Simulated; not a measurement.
Predict the output of the script below (the DFT code, driven from Python).

`ip.py`
```python
# -*- coding: utf-8 -*-
"""Removing and adding an electron on C3H7ClSi at fixed geometry."""

import dft as az
from ase import Atoms


def total_energy(molecule, charge=0, unpaired=0):
    calc = (
        molecule.calculation()
        .basis(gaussian="def2-SVPD")
        .correlation("mp2", electrons="all")
    )
    if charge:
        calc = calc.charge(charge)
    if unpaired:
        calc = calc.spin("collinear", total=unpaired)
    return calc.run(threads=1).report["free_energy_ev"]


def main():
    atoms = Atoms(["Si", "C", "Cl", "C", "C", "H", "H", "H", "H", "H", "H", "H"], positions=[
        (-1.6427, 0.0043, 0.0723),
        (0.0907, 0.2005, -0.5338),
        (0.2444, 0.8566, -2.1774),
        (1.2329, 0.5655, 0.4739),
        (1.0936, -0.8448, -0.1042),
        (-2.4697, -0.8511, -0.8149),
        (-1.6955, -0.5058, 1.4436),
        (-2.3227, 1.3925, 0.0881),
        (0.8985, 0.7057, 1.5631),
        (1.9853, 1.1882, 0.1859),
        (0.7722, -1.636, 0.6003),
        (1.89, -1.1308, -0.7628),
    ])
    mol = az.Crystal.molecule_from_ase(atoms)

    # total-energy differences at one geometry
    parent = total_energy(mol, 0, 0)
    cation = total_energy(mol, 1, 1)
    print(f"E(N)   = {parent:.5f} eV")
    print(f"E(N-1) = {cation:.5f} eV  (1 unpaired)")
    print(f"vertical ionisation energy {cation - parent:.3f} eV")
    anion = total_energy(mol, -1, 1)
    print(f"E(N+1) = {anion:.5f} eV  (1 unpaired)")
    print(f"vertical electron affinity {parent - anion:.3f} eV" + ("" if anion < parent else " (unbound in this basis)"))
    print(f"fundamental gap IP - EA = {cation + anion - 2 * parent:.3f} eV")


if __name__ == "__main__":
    main()
```

```console
$ python ip.py
E(N)   = -23577.87299 eV
E(N-1) = -23567.55328 eV  (1 unpaired)
vertical ionisation energy 10.320 eV
E(N+1) = -23576.05910 eV  (1 unpaired)
vertical electron affinity -1.814 eV (unbound in this basis)
fundamental gap IP - EA = 12.134 eV
```

At this unrelaxed geometry removing an electron costs 10.32 eV and an added one is unbound in this basis (by 1.81 eV).

The settings weren't tested for convergence. The geometry is a force-field or estimated start, not a minimum of this method, and the basis set is short of its limit. All parts are taken at fixed geometry, without zero-point energy. At an unrelaxed start these energies can be a whole eV from those at the minimum, and a small affinity can change sign. A negative electron affinity means that the anion is unbound here; its size hangs on the basis and tends to about zero as the basis grows, and so does its part in any gap built on it. Hardware and time: 3.4 min on 1 thread of Arm Neoverse V1, with other jobs on the host, peak memory 0.63 GiB.

(A comment or docstring line of the script was reworded after the run, the code is as it ran; lines on the test bed's own set-up are left out of the output.)
